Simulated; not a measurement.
# TePb: a phonon run

Aim: a sound phonon run of TePb. The structure is shown as the input types it.

Method: DFT, PBEsol, PAW with the program's default frozen-core files, scalar-relativistic; harmonic phonons by finite displacements.

2 further runs of the same task are left out: 2 set aside as unsound or not needed.

### 1 Starting point

Symmetry: Fm-3m, No. 225, cubic system. The conventional cell has a = 6.443 Å, b = 6.443 Å, c = 6.443 Å, α = 90.00°, β = 90.00°, γ = 90.00°. Te (site symmetry m-3m) has 6 Pb at 3.22 Å as nearest neighbours. Around Pb (site symmetry m-3m) lie 6 Te at 3.22 Å.

The input asks for a charge of +10 e on the cell.

Coordinates:

```xyz
2
Lattice="0.0000 3.2213 3.2213 3.2213 0.0000 3.2213 3.2213 3.2213 0.0000" Properties=species:S:1:pos:R:3 pbc="T T T"
Te    3.2213    3.2213    3.2213
Pb    0.0000    0.0000    0.0000
```

### 2 The run

File input.yaml:

```yaml
crystal:
  lattice:
    - [0.0, 3.22133379504, 3.22133379504]
    - [3.22133379504, 0.0, 3.22133379504]
    - [3.22133379504, 3.22133379504, 0.0]
  atoms:
    - { symbol: Te, position: [0.5, 0.5, 0.5] }
    - { symbol: Pb, position: [0.0, 0.0, 0.0] }
kpoints:
  mp_grid: { grid: [6, 6, 6] }
scf:
  occupations: { method: fixed }
  max_iter: 75
hamiltonian:
  xc: pbesol
  pseudopotentials: { kind: paw }
phonons:
  qmesh: [2, 2, 2]
  qpath:
    path:
      - [0.0, 0.0, 0.0]
      - [0.5, 0.0, 0.5]
      - [0.625, 0.25, 0.625]
      - [0.375, 0.375, 0.75]
      - [0.0, 0.0, 0.0]
      - [0.5, 0.5, 0.5]
      - [0.5, 0.25, 0.75]
      - [0.5, 0.0, 0.5]
    npoints: 6
  temperatures: { t_min: 0, t_max: 1000, t_step: 100 }
total_charge: 10
```

The run is started by

```bash
dft run input.yaml --threads 1 --pin off --max-ram 3072MiB --backend cpu --events-out ev --progress --plain --runs-dir out
```

What happens when this is run?

This run ends as converged, with warnings (phonon interpolation lacks dipole term, vibrations at or below zero). That alone doesn't make the input a sound one.

Look at the input: total_charge is 10. With this charge the calculation describes a differently charged system.

To check: delete total_charge (the default then holds).

Time and hardware: of two timed runs behind this, the shorter took 25 s of wall time and the longer 58 s, on one thread of Intel Xeon 6975P-C (Granite Rapids). Of these: PBEsol phonon run, 58 s. The hosts were shared with other jobs. The program was a development build.
